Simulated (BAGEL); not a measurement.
**GeH4S (Ge(SH)H3): HF/3-21G (density fitting with qzvpp-jkfit)**

What is the vertical electron affinity of GeH4S (Ge(SH)H3) at HF/3-21G (density fitting with qzvpp-jkfit)? 

The calculation is run with BAGEL 1.2.2.

1 further run of the same task is left out (set aside as unsound or not needed).

### 1 The system as given

GeH4S: 6 atoms, total charge 0, spin state singlet. SMILES: `[H][Ge]([H])([H])[SH]`. The shape comes from GFN2-xTB, which is rough for such elements, and wasn't checked as a minimum.

Bond lengths: Ge1–S2 2.194 Å, S2–H3 1.327 Å, Ge1–H4 1.492 Å, Ge1–H5 1.501 Å, Ge1–H6 1.501 Å. Angles: Ge1–S2–H3 94.3°, S2–Ge1–H4 107.2°, S2–Ge1–H5 110.9°, S2–Ge1–H6 110.5°, H4–Ge1–H5 109.9°, H4–Ge1–H6 109.6°, H5–Ge1–H6 108.7°.

### 2 A single-point energy at HF/3-21G (density fitting with qzvpp-jkfit)

Contents of job.json:

```json
{ "bagel" : [

{
  "title" : "molecule",
  "basis" : "3-21g",
  "df_basis" : "qzvpp-jkfit",
  "angstrom" : true,
  "geometry" : [
    { "atom" : "Ge", "xyz" : [    0.201110,   -0.010780,   -0.503070 ] },
    { "atom" : "S", "xyz" : [    0.260440,    0.021500,    1.690160 ] },
    { "atom" : "H", "xyz" : [   -1.059390,    0.053950,    1.826060 ] },
    { "atom" : "H", "xyz" : [    1.614000,   -0.023310,   -0.982370 ] },
    { "atom" : "H", "xyz" : [   -0.508420,    1.199120,   -1.038330 ] },
    { "atom" : "H", "xyz" : [   -0.507750,   -1.240490,   -0.992450 ] }
  ]
},
{ "title" : "hf" },
{ "title" : "print", "file" : "orbitals.molden", "orbitals" : true }

]}
```

The run is started by

```sh
$ BAGEL_NUM_THREADS=1 BAGEL job.json > job.out
```

What it wrote:

```text
* using 1 threads per process

  ===============================================================
  ===============================================================

  *** Geometry ***

  { "atom" : "Ge", "xyz" : [      0.380043,     -0.020371,     -0.950665 ] },
  { "atom" : "S", "xyz" : [      0.492160,      0.040629,      3.193940 ] },
  { "atom" : "H", "xyz" : [     -2.001957,      0.101951,      3.450753 ] },
  { "atom" : "H", "xyz" : [      3.050018,     -0.044050,     -1.856410 ] },
  { "atom" : "H", "xyz" : [     -0.960775,      2.266008,     -1.962159 ] },
  { "atom" : "H", "xyz" : [     -0.959508,     -2.344186,     -1.875459 ] },

  Number of auxiliary basis functions:      466

  Since a DF basis is specified, we compute 2- and 3-index integrals:
    o Being stored without compression. Storage requirement is 0.007 GB

  Number of basis functions:       43
  Number of electrons      :       52

    * METHOD: MOLECULE                             0.15

  *** RHF ***

  === Nuclear Repulsion ===
   179.6263034462

      * DIIS with orbital gradients will be used.

  === RHF iteration (3-21g) ===
      0      -2463.17427312          0.00944871           0.04
      1      -2463.20645001          0.00240015           0.03
      2      -2463.20858593          0.00068617           0.03
      3      -2463.20879367          0.00009144           0.03
      4      -2463.20880058          0.00002748           0.03
      5      -2463.20880125          0.00000558           0.03
      6      -2463.20880127          0.00000066           0.03
      7      -2463.20880127          0.00000014           0.03
      8      -2463.20880127          0.00000004           0.03
      9      -2463.20880127          0.00000001           0.03
    * SCF iteration converged.

    * Permanent dipole moment:
           (    0.497101,    -0.004770,     0.791013) a.u.

    * METHOD: HF                                   0.47

    * METHOD: PRINT                                0.00

  ===============================================================
```

It took 0.78 s on 1 thread of Arm Neoverse V2, shared host.

### 3 The doublet anion

Contents of calc.json:

```json
{ "bagel" : [

{
  "title" : "molecule",
  "basis" : "3-21g",
  "df_basis" : "qzvpp-jkfit",
  "angstrom" : true,
  "geometry" : [
    { "atom" : "Ge", "xyz" : [       0.201110,      -0.010780,      -0.503070 ] },
    { "atom" : "S", "xyz" : [       0.260440,       0.021500,       1.690160 ] },
    { "atom" : "H", "xyz" : [      -1.059390,       0.053950,       1.826060 ] },
    { "atom" : "H", "xyz" : [       1.614000,      -0.023310,      -0.982370 ] },
    { "atom" : "H", "xyz" : [      -0.508420,       1.199120,      -1.038330 ] },
    { "atom" : "H", "xyz" : [      -0.507750,      -1.240490,      -0.992450 ] }
  ]
},

{ "title" : "uhf", "charge" : -1, "nopen" : 1 },

{ "title" : "print", "file" : "orbitals.molden", "orbitals" : true }

]}
```

The run is started by

```sh
$ BAGEL_NUM_THREADS=1 BAGEL calc.json > calc.out
```

What it wrote:

```text
* using 1 threads per process

  ===============================================================
  ===============================================================

  *** Geometry ***

  { "atom" : "Ge", "xyz" : [      0.380043,     -0.020371,     -0.950665 ] },
  { "atom" : "S", "xyz" : [      0.492160,      0.040629,      3.193940 ] },
  { "atom" : "H", "xyz" : [     -2.001957,      0.101951,      3.450753 ] },
  { "atom" : "H", "xyz" : [      3.050018,     -0.044050,     -1.856410 ] },
  { "atom" : "H", "xyz" : [     -0.960775,      2.266008,     -1.962159 ] },
  { "atom" : "H", "xyz" : [     -0.959508,     -2.344186,     -1.875459 ] },

  Number of auxiliary basis functions:      466

  Since a DF basis is specified, we compute 2- and 3-index integrals:
    o Being stored without compression. Storage requirement is 0.007 GB

  Number of basis functions:       43
  Number of electrons      :       52

    * METHOD: MOLECULE                             0.14

  *** Open-shell HF ***

  === Nuclear Repulsion ===
   179.6263034462

      * DIIS with orbital gradients will be used.

  === UHF iteration (3-21g) ===
      0      -2463.06463756          0.02006893           0.07
      1      -2463.09993344          0.00547119           0.07
      2      -2463.10397189          0.00193431           0.07
      3      -2463.10469094          0.00045403           0.07
      4      -2463.10497147          0.00016461           0.06
      5      -2463.10508879          0.00005980           0.07
      6      -2463.10510653          0.00001822           0.07
      7      -2463.10510844          0.00000930           0.07
      8      -2463.10510889          0.00000418           0.07
      9      -2463.10510904          0.00000181           0.07
     10      -2463.10510906          0.00000037           0.07
     11      -2463.10510906          0.00000018           0.07
     12      -2463.10510906          0.00000007           0.07
     13      -2463.10510906          0.00000003           0.07
     14      -2463.10510906          0.00000002           0.07
     15      -2463.10510906          0.00000001           0.07
    * SCF iteration converged.

    * S^2 (UHF) is 0.7603

    * Permanent dipole moment:
           (    0.305782,    -0.011805,    -0.007420) a.u.

    * METHOD: UHF                                  1.19

    * METHOD: PRINT                                0.00

  ===============================================================
```

Run time: 1.5 s. Hardware: 1 thread of Arm Neoverse V2, shared host.

### 4 Results

At HF/3-21G (density fitting with qzvpp-jkfit):

| quantity | value |
| --- | --- |
| singlet GeH4S: total energy | -2463.20880 Eh |
| singlet GeH4S: dipole moment | 2.37 D |
| singlet GeH4S: HOMO energy | -10.34 eV |
| singlet GeH4S: LUMO energy | 3.16 eV |
| singlet GeH4S: HOMO–LUMO gap | 13.51 eV |
| doublet anion: total energy | -2463.10511 Eh |
| doublet anion: ⟨S²⟩ | 0.760 |
| vertical electron affinity (to the doublet anion) | -2.822 eV |

**Reading.** The anion lies 2.82 eV (272 kJ/mol) above the neutral: the electron isn't bound at this level, and such a value depends on the basis. Without diffuse functions anions come out too high. Hartree–Fock misses the correlation that binds many anions.
